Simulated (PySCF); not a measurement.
# TeN at other levels of theory, part 2 of 2

PySCF 2.14.0; each run moves one setting of the base script, with the edits that it forces. Earlier steps stand in the parts before.

**6. Bhandhlyp (UKS)**

Edit 4 changes functional: none (Hartree–Fock) → bhandhlyp; SCF type: UHF → UKS; step after the SCF: mp2 → analyze.

input.py

```python
from pyscf import gto, dft

mol = gto.M(
    atom='Te 0 0 0; N 0 0 1.975',
    basis='crenbl',
    ecp={'Te': 'crenbl', 'N': 'crenbl'},
    charge=0,
    spin=1,
    verbose=4,
)
mf = dft.UKS(mol, xc='bhandhlyp')
mf.kernel()
mf.mulliken_pop()
mf.dip_moment()
print('orbital energies (hartree):', [e[max(0, n-3):n+3].round(4) for e, n in zip(mf.mo_energy, mol.nelec)])
```

Command:

```
OMP_NUM_THREADS=1 python input.py
```

The program printed:

```text
[... 37 set-up lines left out, the same as in an earlier log ...]
XC functionals = bhandhlyp
    A. D. Becke.,  J. Chem. Phys. 98, 1372 (1993)
    Defined through Gaussian implementation.
[... 11 set-up lines left out, the same as in an earlier log ...]
init E= -94.0844429757667

[... the frontier-level lines of each cycle are left out ...]

cycle= 1 E= -104.530654657277  delta_E= -10.4  |g|= 1.56  |ddm|= 6.05
cycle= 2 E= -103.017055345304  delta_E= 1.51  |g|=  2.1  |ddm|= 9.95
cycle= 3 E= -105.018042503764  delta_E=   -2  |g|= 0.782  |ddm|=  3.8
cycle= 4 E= -105.325802701458  delta_E= -0.308  |g|= 0.413  |ddm|= 1.33
cycle= 5 E= -105.424427387039  delta_E= -0.0986  |g|= 0.0683  |ddm|= 0.445
cycle= 6 E= -105.428250669996  delta_E= -0.00382  |g|= 0.0155  |ddm|= 0.122
cycle= 7 E= -105.429452863421  delta_E= -0.0012  |g|= 0.0152  |ddm|= 0.0481
cycle= 8 E= -105.428934575638  delta_E= 0.000518  |g|= 0.0152  |ddm|= 0.0191
cycle= 9 E= -105.426938611753  delta_E= 0.002  |g|= 0.013  |ddm|= 0.108
cycle= 10 E= -105.427096973529  delta_E= -0.000158  |g|= 0.00778  |ddm|= 0.0681
cycle= 11 E= -105.427192653935  delta_E= -9.57e-05  |g|= 0.00438  |ddm|= 0.0341
cycle= 12 E= -105.427308591681  delta_E= -0.000116  |g|= 0.00096  |ddm|= 0.0351
cycle= 13 E= -105.427310349693  delta_E= -1.76e-06  |g|= 0.000301  |ddm|= 0.0088
cycle= 14 E= -105.427310314048  delta_E= 3.56e-08  |g|= 0.000107  |ddm|= 0.00168
cycle= 15 E= -105.427310347879  delta_E= -3.38e-08  |g|= 6.18e-05  |ddm|= 0.000432
cycle= 16 E= -105.427310351566  delta_E= -3.69e-09  |g|= 2.2e-05  |ddm|= 0.00034
cycle= 17 E= -105.427310352446  delta_E= -8.8e-10  |g|= 1.09e-05  |ddm|= 0.000109
Extra cycle  E= -105.427310352433  delta_E= 1.26e-11  |g|= 2.23e-05  |ddm|= 4.55e-05
converged SCF energy = -105.427310352433  <S^2> = 0.78283025  2S+1 = 2.0325651
 ** Mulliken pop       alpha | beta **
pop of  0 Te 5s       -0.90215 | -0.90502
pop of  0 Te 6s        1.21192 | 1.21875
pop of  0 Te 7s        0.67143 | 0.65672
pop of  0 Te 5px      -0.04405 | -0.03203
pop of  0 Te 5py      -0.03131 | -0.02237
pop of  0 Te 5pz      -0.02526 | -0.02738
pop of  0 Te 6px       0.44924 | 0.33392
pop of  0 Te 6py       0.32614 | 0.23622
pop of  0 Te 6pz       0.27869 | 0.30070
pop of  0 Te 7px       0.54048 | 0.42816
pop of  0 Te 7py       0.39287 | 0.29806
pop of  0 Te 7pz       0.12701 | 0.15061
pop of  0 Te 4dxy      0.20220 | 0.20301
pop of  0 Te 4dyz      0.20248 | 0.20288
pop of  0 Te 4dz^2     0.20337 | 0.20356
pop of  0 Te 4dxz      0.20301 | 0.20286
pop of  0 Te 4dx2-y2    0.20220 | 0.20301
pop of  0 Te 5dxy      0.27517 | 0.27567
pop of  0 Te 5dyz      0.27474 | 0.27496
pop of  0 Te 5dz^2     0.27564 | 0.27570
pop of  0 Te 5dxz      0.27528 | 0.27547
pop of  0 Te 5dx2-y2    0.27517 | 0.27567
pop of  0 Te 6dxy      0.42973 | 0.43064
pop of  0 Te 6dyz      0.43056 | 0.43079
pop of  0 Te 6dz^2     0.42963 | 0.42979
pop of  0 Te 6dxz      0.42997 | 0.43002
pop of  0 Te 6dx2-y2    0.42973 | 0.43064
pop of  0 Te 7dxy      0.09290 | 0.09070
pop of  0 Te 7dyz      0.09617 | 0.09619
pop of  0 Te 7dz^2     0.10379 | 0.10333
pop of  0 Te 7dxz      0.09788 | 0.09441
pop of  0 Te 7dx2-y2    0.09290 | 0.09070
pop of  1 N 2s       -0.03161 | -0.03025
pop of  1 N 3s        0.51337 | 0.48451
pop of  1 N 4s        0.21557 | 0.21409
pop of  1 N 5s        0.28438 | 0.30610
pop of  1 N 2px       0.01573 | 0.00300
pop of  1 N 2py       0.00665 | 0.00621
pop of  1 N 2pz       0.01033 | 0.00960
pop of  1 N 3px       0.17300 | 0.03467
pop of  1 N 3py       0.07504 | 0.07077
pop of  1 N 3pz       0.11459 | 0.10630
pop of  1 N 4px       0.41514 | 0.09877
pop of  1 N 4py       0.19740 | 0.19122
pop of  1 N 4pz       0.33076 | 0.30976
pop of  1 N 5px       0.28454 | 0.13078
pop of  1 N 5py       0.18906 | 0.21507
pop of  1 N 5pz       0.18855 | 0.19312
In total            11.00000 | 10.00000
 ** Mulliken atomic charges   ( Nelec_alpha | Nelec_beta ) **
charge of  0Te =      0.32617  (     8.01751      7.65631 )
charge of  1N =     -0.32617  (     2.98249      2.34369 )
Dipole moment(X, Y, Z, Debye):  0.00000, -0.00000, -2.86536
orbital energies (hartree): [array([-3.912e-01, -3.420e-01, -2.724e-01, -1.101e-01, -1.000e-04,
        3.798e-01]), array([-0.3717, -0.3435, -0.3046, -0.1124, -0.0483,  0.012 ])]
```

Wall time 3.8 s (1 thread of Intel Xeon Platinum 8259CL at 2.50GHz, shared host); peak memory 0.19 GiB.

Outcome: E(SCF) = -105.427310 Eh, ⟨S²⟩ = 0.783, μ = 2.87 D.

**7. Polarisability**

Edit 5 changes step after the SCF: mp2 → polarizability.

input.py

```python
from pyscf import gto, scf
from pyscf.prop.polarizability import uhf as pol

mol = gto.M(
    atom='Te 0 0 0; N 0 0 1.975',
    basis='crenbl',
    ecp={'Te': 'crenbl', 'N': 'crenbl'},
    charge=0,
    spin=1,
    verbose=4,
)
mf = scf.UHF(mol)
mf.kernel()
print('polarizability (a.u.)')
print(pol.Polarizability(mf).polarizability().round(4))
mf.dip_moment()
print('orbital energies (hartree):', [e[max(0, n-3):n+3].round(4) for e, n in zip(mf.mo_energy, mol.nelec)])
```

Command:

```
OMP_NUM_THREADS=1 python input.py
```

The program printed:

```text
[... 36 set-up lines left out, the same as in an earlier log ...]
init E= -92.2576501322993

[... the frontier-level lines of each cycle are left out ...]

cycle= 1 E= -103.222953434584  delta_E=  -11  |g|= 1.32  |ddm|= 7.88
cycle= 2 E= -102.698854357304  delta_E= 0.524  |g|= 1.52  |ddm|= 6.31
cycle= 3 E= -103.782153411124  delta_E= -1.08  |g|= 0.39  |ddm|= 2.32
cycle= 4 E= -103.865898731044  delta_E= -0.0837  |g|= 0.0685  |ddm|= 0.442
cycle= 5 E= -103.871880127995  delta_E= -0.00598  |g|= 0.0318  |ddm|= 0.127
cycle= 6 E= -103.875912512471  delta_E= -0.00403  |g|= 0.032  |ddm|= 0.0809
cycle= 7 E= -103.876453558039  delta_E= -0.000541  |g|= 0.0325  |ddm|= 0.00926
cycle= 8 E= -103.871790956962  delta_E= 0.00466  |g|= 0.0207  |ddm|= 0.116
cycle= 9 E= -103.873310218335  delta_E= -0.00152  |g|= 0.0129  |ddm|= 0.112
cycle= 10 E= -103.874507775542  delta_E= -0.0012  |g|= 0.01  |ddm|= 0.067
cycle= 11 E= -103.875533249116  delta_E= -0.00103  |g|= 0.00674  |ddm|= 0.08
cycle= 12 E= -103.875790468879  delta_E= -0.000257  |g|= 0.00262  |ddm|= 0.0513
cycle= 13 E= -103.875820352681  delta_E= -2.99e-05  |g|= 0.000846  |ddm|= 0.0197
cycle= 14 E= -103.875823832166  delta_E= -3.48e-06  |g|= 0.000502  |ddm|= 0.00744
cycle= 15 E= -103.875824263421  delta_E= -4.31e-07  |g|= 0.000404  |ddm|= 0.00215
cycle= 16 E= -103.875824745406  delta_E= -4.82e-07  |g|= 0.000229  |ddm|= 0.00202
cycle= 17 E= -103.875825117993  delta_E= -3.73e-07  |g|= 0.000209  |ddm|= 0.00175
cycle= 18 E= -103.875825118942  delta_E= -9.49e-10  |g|= 0.000207  |ddm|= 0.00014
cycle= 19 E= -103.875825068521  delta_E= 5.04e-08  |g|= 0.000181  |ddm|= 0.000492
cycle= 20 E= -103.875824998018  delta_E= 7.05e-08  |g|= 8.69e-05  |ddm|= 0.000962
cycle= 21 E= -103.875824985529  delta_E= 1.25e-08  |g|= 1.32e-05  |ddm|= 0.000525
cycle= 22 E= -103.875824985755  delta_E= -2.26e-10  |g|= 5.6e-06  |ddm|= 8.47e-05
Extra cycle  E= -103.875824985786  delta_E= -3.18e-11  |g|= 3.75e-06  |ddm|= 2.47e-05
converged SCF energy = -103.875824985786  <S^2> = 0.78189089  2S+1 = 2.0316406
polarizability (a.u.)
Isotropic polarizability 28.8453443252
Polarizability anisotropy 40.3735766407
[[15.7643 -0.2117  0.    ]
 [-0.2117 15.0141  0.    ]
 [ 0.      0.     55.7576]]
Dipole moment(X, Y, Z, Debye):  0.00000,  0.00000, -2.32343
orbital energies (hartree): [array([-0.4903, -0.3889, -0.3334, -0.033 ,  0.084 ,  0.4725]), array([-0.4469, -0.3855, -0.3519, -0.0277,  0.0852,  0.1047])]
```

Run time: 1.6 s. Hardware: 1 thread of Intel Xeon Platinum 8259CL at 2.50GHz, shared host.

Outcome: E(SCF) = -103.875825 Eh (no change), ⟨S²⟩ = 0.782, μ = 2.32 D, α(xx, yy, zz) = 15.8, 15.0, 55.8 bohr³.

**8. Comparison**

The summary covers parts 1 to 2.

```csv
run,E(SCF) (hartree),from base (eV),cycles,"gap, α spin (eV)",SCF dipole (D),after the SCF
base,-103.875825,0,22,8.17,2.32,MP2 correlation -10.019 eV
blyp (UKS),-106.305445,not comparable,16,0.09,3.04,n/a
population analysis,-103.875825,0.0000,22,8.17,2.32,n/a
gradient,-103.875825,0.0000,22,8.17,2.32,n/a
bhandhlyp (UKS),-105.427310,not comparable,17,4.42,2.87,n/a
polarisability,-103.875825,0.0000,22,8.17,2.32,n/a
```

Wall time on 1 thread of Intel Xeon Platinum 8259CL at 2.50GHz, shared host, start-up included: base 1.5 s; blyp (UKS) 3.4 s; population analysis 1.1 s; gradient 1.9 s; bhandhlyp (UKS) 3.8 s; polarisability 1.6 s.

In words: The α-spin gap between the frontier levels is 0.1 eV with blyp (0 % exact exchange) and 4.4 eV with bhandhlyp (50 %): exact exchange opens it. Total energies of different functionals can't be compared with each other; differences within one functional can.
